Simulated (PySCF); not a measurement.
# GeAsH5O (SMILES O[AsH][GeH3]) at 6 levels

We compute a comparison of 6 runs (HF/STO-3G, HF/3-21G, HF/def2-SVP, B3LYP/6-31G*, PBE0/def2-SVP, MP2/STO-3G) of GeAsH5O. 

The results are computed with PySCF 2.14.0.

## 1. The structure to begin with

GeAsH5O has 8 atoms, charge 0, and is taken as a singlet. SMILES: `O[AsH][GeH3]`. The shape is that of a PBE0-D4/def2-TZVP optimisation. This is one conformer, not always the lowest.

Bond lengths: O1–As2 1.812 Å, As2–Ge3 2.432 Å, O1–H4 0.961 Å, As2–H5 1.530 Å, Ge3–H6 1.540 Å, Ge3–H7 1.535 Å, Ge3–H8 1.537 Å. Angles: O1–As2–Ge3 95.1°, O1–As2–H5 96.1°, Ge3–As2–H5 91.6°, As2–O1–H4 107.6°, As2–Ge3–H6 108.5°, As2–Ge3–H7 110.9°, As2–Ge3–H8 108.8°, H6–Ge3–H7 109.9°, H6–Ge3–H8 109.0°, H7–Ge3–H8 109.7°.

## 2. Energy and gradient at HF/STO-3G (run 1)

File job.py:

```python
import pyscf.grad
from pyscf import gto, scf

molecule = gto.M(
    atom=[
    ('O', (-1.428900, 0.407800, -1.289900)),
    ('As', (-0.567500, 1.213400, 0.086000)),
    ('Ge', (0.757400, -0.736100, 0.684300)),
    ('H', (-2.345200, 0.695100, -1.268000)),
    ('H', (0.576500, 1.787600, -0.751900)),
    ('H', (1.917300, -0.281200, 1.588600)),
    ('H', (1.313000, -1.426000, -0.569800)),
    ('H', (-0.130700, -1.717700, 1.465000)),
],
    basis='sto-3g',
    verbose=4,
    max_memory=1860,
)

mf = scf.RHF(molecule)
mf.conv_tol = 1e-10
mf.kernel()
if not mf.converged:
    mf = mf.newton().run(mf.mo_coeff, mf.mo_occ)

etot = mf.e_tot
print('Final energy', etot)
grad = mf.Gradients().kernel()
mf.analyze()
```

On the command line:

```console
$ OMP_NUM_THREADS=1 python job.py
```

What it wrote:

```text
PySCF version 2.14.0

[... 75 lines left out ...]
Nuclear Repulsion Energy =             438.954026371721909
[... 6 lines left out ...]
MO #1   energy= -427.588145863176  occ= 2
[... 4 lines left out ...]
MO #6   energy= -49.3596758180891  occ= 2
[... 4 lines left out ...]
MO #11  energy= -20.207029654421   occ= 2
[... 4 lines left out ...]
MO #16  energy= -5.25902506960684  occ= 2
[... 4 lines left out ...]
MO #21  energy= -1.14383645623409  occ= 2
[... 4 lines left out ...]
MO #26  energy= -0.73622055937462  occ= 2
[... 4 lines left out ...]
MO #31  energy= -0.648825290906819 occ= 2
[... 4 lines left out ...]
MO #36  energy= -0.409401938375988 occ= 2
[... 4 lines left out ...]
MO #41  energy= 0.369875866639521  occ= 0
[... 4 lines left out ...]
MO #46  energy= 0.702076200296026  occ= 0
[... 18 lines left out ...]
pop of  1 As 4py          1.05989
pop of  1 As 4pz          1.04035
pop of  1 As 3dxy         1.99729
pop of  1 As 3dyz         1.99800
pop of  1 As 3dz^2        1.99917
pop of  1 As 3dxz         1.99621
pop of  1 As 3dx2-y2      1.99911
pop of  2 Ge 1s           2.00000
pop of  2 Ge 2s           1.99993
pop of  2 Ge 3s           1.99995
pop of  2 Ge 4s           1.17058
pop of  2 Ge 2px          2.00000
pop of  2 Ge 2py          2.00000
pop of  2 Ge 2pz          1.99999
pop of  2 Ge 3px          1.99885
pop of  2 Ge 3py          1.99884
pop of  2 Ge 3pz          1.99886
pop of  2 Ge 4px          0.84654
pop of  2 Ge 4py          0.85376
pop of  2 Ge 4pz          0.84805
pop of  2 Ge 3dxy         1.98598
pop of  2 Ge 3dyz         1.98664
pop of  2 Ge 3dz^2        1.99461
pop of  2 Ge 3dxz         1.98213
pop of  2 Ge 3dx2-y2      1.99629
pop of  3 H 1s            0.87863
pop of  4 H 1s            1.10520
pop of  5 H 1s            1.10724
pop of  6 H 1s            1.10214
pop of  7 H 1s            1.10839
 ** Mulliken atomic charges  **
charge of    0O =     -0.32579
charge of    1As =      0.28839
charge of    2Ge =      0.33901
charge of    3H =      0.12137
charge of    4H =     -0.10520
charge of    5H =     -0.10724
charge of    6H =     -0.10214
charge of    7H =     -0.10839
Dipole moment(X, Y, Z, Debye): -0.14271,  0.34848,  0.41571
```

It took 7.2 s on 1 thread of Intel Xeon Platinum 8259CL at 2.50GHz (Skylake/Cascade Lake), shared host; peak memory 0.12 GiB.

## 3. Energy and forces at HF/3-21G (run 2)

File job.py:

```python
# O[AsH][GeH3]
from pyscf import gto

molecule = gto.M(
    atom='''
O       -1.428900       0.407800      -1.289900
As      -0.567500       1.213400       0.086000
Ge       0.757400      -0.736100       0.684300
H       -2.345200       0.695100      -1.268000
H        0.576500       1.787600      -0.751900
H        1.917300      -0.281200       1.588600
H        1.313000      -1.426000      -0.569800
H       -0.130700      -1.717700       1.465000
''',
    verbose=4,
    basis='3-21g',
    max_memory=1860,
)

hf = molecule.RHF()
hf.conv_tol = 1e-10
hf.kernel()
if not hf.converged:
    hf = hf.newton().run(hf.mo_coeff, hf.mo_occ)

energy = hf.e_tot
print(f'total energy: {energy:.8f} hartree')
grad = hf.nuc_grad_method().kernel()
hf.analyze()
```

On the command line:

```console
$ OMP_NUM_THREADS=1 python job.py
```

What it wrote:

```text
PySCF version 2.14.0

[... 62 lines left out ...]
converged SCF energy = -4366.08269264787
[... 18 lines left out ...]
DFT Exchange-Correlation Energy =     -169.044773852823255
[... 8 lines left out ...]
MO #7   energy= -49.7378696005256  occ= 2
[... 6 lines left out ...]
MO #14  energy= -5.82036523116377  occ= 2
[... 6 lines left out ...]
MO #21  energy= -2.04713972000286  occ= 2
[... 6 lines left out ...]
MO #28  energy= -1.54372365045563  occ= 2
[... 6 lines left out ...]
MO #35  energy= -0.502986650135234 occ= 2
[... 6 lines left out ...]
MO #42  energy= 0.179842756550992  occ= 0
[... 6 lines left out ...]
MO #49  energy= 0.433395544115064  occ= 0
[... 6 lines left out ...]
MO #56  energy= 1.26501024295651   occ= 0
[... 6 lines left out ...]
MO #63  energy= 3.10372838415855   occ= 0
[... 35 lines left out ...]
pop of  2 Ge 3s           1.99980
pop of  2 Ge 4s           1.10099
pop of  2 Ge 5s           0.00214
pop of  2 Ge 2px          1.99999
pop of  2 Ge 2py          1.99999
pop of  2 Ge 2pz          1.99999
pop of  2 Ge 3px          1.99989
pop of  2 Ge 3py          1.99988
pop of  2 Ge 3pz          1.99990
pop of  2 Ge 4px          0.83034
pop of  2 Ge 4py          0.83857
pop of  2 Ge 4pz          0.84627
pop of  2 Ge 5px          0.01192
pop of  2 Ge 5py          0.00890
pop of  2 Ge 5pz          0.01141
pop of  2 Ge 3dxy         1.99621
pop of  2 Ge 3dyz         1.99648
pop of  2 Ge 3dz^2        1.99837
pop of  2 Ge 3dxz         1.99552
pop of  2 Ge 3dx2-y2      1.99883
pop of  3 H 1s            0.69922
pop of  3 H 2s            0.01109
pop of  4 H 1s            1.07109
pop of  4 H 2s            0.00295
pop of  5 H 1s            1.10108
pop of  5 H 2s            0.00143
pop of  6 H 1s            1.08337
pop of  6 H 2s            0.00108
pop of  7 H 1s            1.09715
pop of  7 H 2s            0.00104
 ** Mulliken atomic charges  **
charge of    0O =     -0.66512
charge of    1As =      0.36994
charge of    2Ge =      0.36467
charge of    3H =      0.28969
charge of    4H =     -0.07404
charge of    5H =     -0.10250
charge of    6H =     -0.08444
charge of    7H =     -0.09819
Dipole moment(X, Y, Z, Debye): -0.52413,  0.70566,  1.12647
```

It took 6 s on 1 thread of Intel Xeon Platinum 8259CL at 2.50GHz (Skylake/Cascade Lake), shared host; peak memory 0.14 GiB.

Runs 3 to 4 aren't shown in full; the table further down has their settings and results.

## 4. Energy and gradient at PBE0/def2-SVP (run 5)

File run.py:

```python
import pyscf.grad
from pyscf import gto, dft

system = gto.Mole()
system.atom = [
    ('O', (-1.428900, 0.407800, -1.289900)),
    ('As', (-0.567500, 1.213400, 0.086000)),
    ('Ge', (0.757400, -0.736100, 0.684300)),
    ('H', (-2.345200, 0.695100, -1.268000)),
    ('H', (0.576500, 1.787600, -0.751900)),
    ('H', (1.917300, -0.281200, 1.588600)),
    ('H', (1.313000, -1.426000, -0.569800)),
    ('H', (-0.130700, -1.717700, 1.465000)),
]
system.basis = 'def2-svp'
system.verbose = 3
system.spin = 0
system.max_memory = 1860
system.build()

myscf = dft.RKS(system)
myscf.xc = 'pbe0'
myscf.conv_tol = 1e-10
myscf.grids.level = 5
myscf.kernel()
if not myscf.converged:
    myscf = myscf.newton().run(myscf.mo_coeff, myscf.mo_occ)

energy = myscf.e_tot
print('Final energy', energy)
grad = myscf.Gradients().kernel()
myscf.analyze()
```

On the command line:

```console
$ OMP_NUM_THREADS=1 python run.py
```

What it wrote:

```text
converged SCF energy = -4389.8890527001
[... 13 lines left out ...]
MO #4   energy= -49.8993227423805  occ= 2
[... 8 lines left out ...]
MO #13  energy= -6.28196296880688  occ= 2
[... 8 lines left out ...]
MO #22  energy= -1.68146431443797  occ= 2
[... 8 lines left out ...]
MO #31  energy= -0.648145222906427 occ= 2
[... 8 lines left out ...]
MO #40  energy= -0.0172170508895308 occ= 0
[... 8 lines left out ...]
MO #49  energy= 0.304118191721154  occ= 0
[... 8 lines left out ...]
MO #58  energy= 0.499753185455645  occ= 0
[... 8 lines left out ...]
MO #67  energy= 0.887688069439879  occ= 0
[... 8 lines left out ...]
MO #76  energy= 1.51119476646108   occ= 0
[... 8 lines left out ...]
MO #85  energy= 1.90966714973962   occ= 0
[... 8 lines left out ...]
MO #94  energy= 2.71835528124721   occ= 0
[... 8 lines left out ...]
MO #103 energy= 3.72636385763493   occ= 0
[... 9 lines left out ...]
Dipole moment(X, Y, Z, Debye): -0.60409,  0.64164,  0.57911
```

Run time: 48 s. Hardware: 1 thread of Intel Xeon Platinum 8259CL at 2.50GHz (Skylake/Cascade Lake), shared host; peak memory 1 GiB.

## 5. Energy and forces at MP2/STO-3G (run 6)

File calc.py:

```python
import pyscf.grad
from pyscf import gto, scf, mp

molecule = gto.M(
    atom='''
O     -2.700230     0.770630    -2.437558
As    -1.072420     2.292994     0.162516
Ge     1.431279    -1.391027     1.293140
H     -4.431786     1.313549    -2.396173
H      1.089427     3.378074    -1.420885
H      3.623172    -0.531391     3.002019
H      2.481210    -2.694749    -1.076766
H     -0.246987    -3.245983     2.768449
''',
    spin=0,
    max_memory=1860,
    unit='bohr',
    charge=0,
    basis='sto-3g',
    verbose=3,
)

myscf = scf.RHF(molecule)
myscf.conv_tol = 1e-10
myscf.kernel()
if not myscf.converged:
    myscf = myscf.newton().run(myscf.mo_coeff, myscf.mo_occ)

pt = mp.MP2(myscf, frozen=19).run()
energy = pt.e_tot
print('E = %.10f Eh' % energy)
grad = pt.Gradients().kernel()
myscf.analyze()
```

On the command line:

```console
$ OMP_NUM_THREADS=1 python calc.py
```

What it wrote:

```text
converged SCF energy = -4337.80442480021
E(RMP2) = -4337.90980402694  E_corr = -0.105379226730715
E(SCS-RMP2) = -4337.9240135434  E_corr = -0.119588743190615
E = -4337.9098040269 Eh
--------------- RMP2 gradients ---------------
         x                y                z
0 O    -0.0606508957     0.0281555836     0.0176095447
1 As    -0.0191578734    -0.0032765659     0.0012058042
2 Ge    -0.0111749677     0.0170673405    -0.0104280342
3 H     0.0580791583    -0.0253479873    -0.0100765714
4 H     0.0169726297     0.0067427166    -0.0084817154
5 H     0.0257871949     0.0115997540     0.0210109658
6 H     0.0114319502    -0.0143560972    -0.0283294243
7 H    -0.0212871963    -0.0205847444     0.0174894306
----------------------------------------------
**** MO energy ****
MO #1   energy= -427.588145854816  occ= 2
MO #2   energy= -400.539829529888  occ= 2
MO #3   energy= -54.4618560267079  occ= 2
MO #4   energy= -50.3842220445982  occ= 2
MO #5   energy= -49.3599402363163  occ= 2
MO #6   energy= -49.3596758104097  occ= 2
MO #7   energy= -49.3587081341543  occ= 2
MO #8   energy= -45.4480313792313  occ= 2
MO #9   energy= -45.4477828497682  occ= 2
MO #10  energy= -45.4477130196337  occ= 2
MO #11  energy= -20.2070296918261  occ= 2
MO #12  energy= -7.3274875240049   occ= 2
MO #13  energy= -6.4704135111091   occ= 2
MO #14  energy= -5.2664281905687   occ= 2
MO #15  energy= -5.26468138273114  occ= 2
MO #16  energy= -5.25902506368307  occ= 2
MO #17  energy= -4.51243501737168  occ= 2
MO #18  energy= -4.51118960954318  occ= 2
MO #19  energy= -4.51109229222025  occ= 2
MO #20  energy= -1.24833758385787  occ= 2
MO #21  energy= -1.14383644926175  occ= 2
MO #22  energy= -1.1412368851502   occ= 2
MO #23  energy= -1.13642799940352  occ= 2
MO #24  energy= -1.1349588103116   occ= 2
MO #25  energy= -1.13254666398207  occ= 2
MO #26  energy= -0.736220533641455 occ= 2
MO #27  energy= -0.656089516301418 occ= 2
MO #28  energy= -0.651309925790892 occ= 2
MO #29  energy= -0.650994147629677 occ= 2
MO #30  energy= -0.648863481217065 occ= 2
MO #31  energy= -0.648825274485804 occ= 2
MO #32  energy= -0.619570210097918 occ= 2
MO #33  energy= -0.524976823426607 occ= 2
MO #34  energy= -0.451302601423961 occ= 2
MO #35  energy= -0.417073457211599 occ= 2
MO #36  energy= -0.409401897606555 occ= 2
MO #37  energy= -0.397717390635483 occ= 2
MO #38  energy= -0.319875693826461 occ= 2
MO #39  energy= -0.254306007207281 occ= 2
MO #40  energy= 0.332722968614908  occ= 0
MO #41  energy= 0.369875861524625  occ= 0
MO #42  energy= 0.473867189948675  occ= 0
MO #43  energy= 0.510468959510919  occ= 0
MO #44  energy= 0.528263956026707  occ= 0
MO #45  energy= 0.544155317362065  occ= 0
MO #46  energy= 0.70207608293913   occ= 0
 ** Mulliken atomic charges  **
charge of    0O =     -0.32579
charge of    1As =      0.28839
charge of    2Ge =      0.33901
charge of    3H =      0.12137
charge of    4H =     -0.10520
charge of    5H =     -0.10724
charge of    6H =     -0.10214
charge of    7H =     -0.10839
Dipole moment(X, Y, Z, Debye): -0.14271,  0.34848,  0.41571
```

Run time: 9 s. Hardware: 1 thread of Intel Xeon Platinum 8259CL at 2.50GHz (Skylake/Cascade Lake), shared host; peak memory 0.18 GiB.

## 6. Overview of the runs

```tsv
run	level	integration grid	frozen core orbitals	energy (Eh)	dipole moment (D) of the reference	HOMO energy (eV)	LUMO energy (eV)	wall time
1	HF/STO-3G	–	–	-4337.804425	0.56	-6.92	9.05	7.2 s
2	HF/3-21G	–	–	-4366.082693	1.43	-9.35	3.01	6 s
3	HF/def2-SVP	–	–	-4386.729447	1.17	-9.55	2.92	18 s
4	B3LYP/6-31G* (spherical functions)	5	–	-4390.606081	1.09	-6.76	-0.73	47 s
5	PBE0/def2-SVP	5	–	-4389.889053	1.05	-7.05	-0.47	48 s
6	MP2/STO-3G	–	19	-4337.909804	0.56	-6.92	9.05	9 s
```

## 7. Results

| quantity | value |
| --- | --- |
| run 6: total energy | -4337.90980 Eh |
| run 6: dipole moment (Hartree–Fock density) | 0.56 D |
| run 6: HOMO energy (Hartree–Fock orbitals) | -6.92 eV |
| run 6: LUMO energy (Hartree–Fock orbitals) | 9.05 eV |
| run 6: HOMO–LUMO gap (Hartree–Fock orbitals) | 15.97 eV |
| run 6: correlation energy (19 core orbitals frozen) | -105.4 mEh |
| run 6: largest force on an atom | 3.556 eV/Å |

**Reading.** Over runs 1, 2, 3, 4, 5 the dipole moment (its size) runs from 0.56 D (HF/STO-3G) to 1.43 D (HF/3-21G). Over runs 1, 2, 3, 4, 5 the HOMO–LUMO gap runs from 6.02 eV (B3LYP/6-31G*) to 15.97 eV (HF/STO-3G). The two ends differ in method and basis. Totals of different functionals can't be ranked against each other. In runs 1, 6 the basis is minimal, so the values are rough. All runs together took 2.3 min, the longest 48 s.
